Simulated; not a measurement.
# CH₆BNSi, SMILES NB1C[SiH2]1: a ladder of methods at one geometry

With the DFT code, driven from Python.

Notebook, run cell by cell (the value of a cell's last expression is shown):

```python
from pathlib import Path
import warnings

import dft
from ase import Atoms
import numpy as np
```

```python
warnings.simplefilter('ignore', dft.DeckWarning)
```

```python
atoms = Atoms(['N', 'B', 'C', 'Si', 'H', 'H', 'H', 'H', 'H', 'H'], positions=[
    [-1.6073, 0.2835, -1.12],
    [-0.4414, -0.0778, -0.32],
    [0.5208, -1.1651, 0.2239],
    [1.2264, 0.394, 0.8725],
    [-1.3259, 1.0146, -1.8582],
    [-2.2962, 0.8519, -0.4828],
    [0.1158, -1.834, 0.9943],
    [1.2245, -1.6087, -0.5562],
    [0.5917, 0.9107, 2.1763],
    [2.0748, 1.1798, 0.0733],
])
ch6bnsi = dft.Crystal.molecule_from_ase(atoms)

calc = (
    ch6bnsi.calculation()
    .basis(gaussian='def2-SVP')
    .scf(lower_state_search='standard')
)
```

```python
print('functional    E (Ha)        dipole (D)   HOMO (eV)  LUMO (eV)')
for name in ['b3lyp', 'r2scan', 'revpbe', 'hse06', 'pbe0', 'hf']:
    data = calc.functional(name).forces().orbitals().run(threads=1, pin='off', runs_dir='runs').report
    lines = Path(data['orbitals_path']).read_text().splitlines()
    field_of = lambda key: [line.split('=')[1].strip() for line in lines if line.startswith(key)]
    orbitals = [(27.211386 * float(e), s, float(n)) for e, s, n in zip(field_of('Ene='), field_of('Spin='), field_of('Occup='))]
    homo = max(e for e, _, n in orbitals if n > 0.5)
    lumo = min(e for e, _, n in orbitals if n < 0.5)
    dipole = 4.803205 * np.linalg.norm(data['charge_distribution']['dipole_moment_e_ang'])
    print(f'{name:10s} {data["free_energy_ev"] / 27.211386246:14.6f} {dipole:9.3f} {homo:11.3f} {lumo:10.3f}')
```

    functional    E (Ha)        dipole (D)   HOMO (eV)  LUMO (eV)
    b3lyp         -410.563301     1.092      -4.466     -1.419
    r2scan        -410.438647     1.354      -3.892     -1.950
    revpbe        -410.448083     1.357      -3.669     -2.216
    hse06         -410.255001     1.156      -4.298     -1.667
    pbe0          -410.268647     1.143      -4.686     -1.278
    hf            -409.139174     0.572      -6.744      2.696

Reading the output:
- These settings explore the input space; basis and method may be short of convergence.
- The geometry is a force-field or estimated start, not a minimum of this method, and the basis set is short of its limit. A lower total doesn't mark the better method: functionals have no common bound, and MP2 and coupled cluster aren't variational.
- b3lyp holds the VWN-RPA fit, as in Gaussian; the form of ORCA and Turbomole is b3lyp5.
- Levels such as HOMO and LUMO are orbital energies: with these approximate functionals they aren't the ionisation energy and electron affinity, and their gap isn't the fundamental gap.
- hse06 follows the composition of plane-wave codes, whose totals differ by tens of mHa, up to about 0.1 Ha, from the form usual in Gaussian-basis programs (wpbeh).
- Wall time of the script: 16 s on 1 thread of Arm Neoverse V2 (shared host), peak memory 0.25 GiB.

(Lines on the test bed's own set-up are left out of the output.)
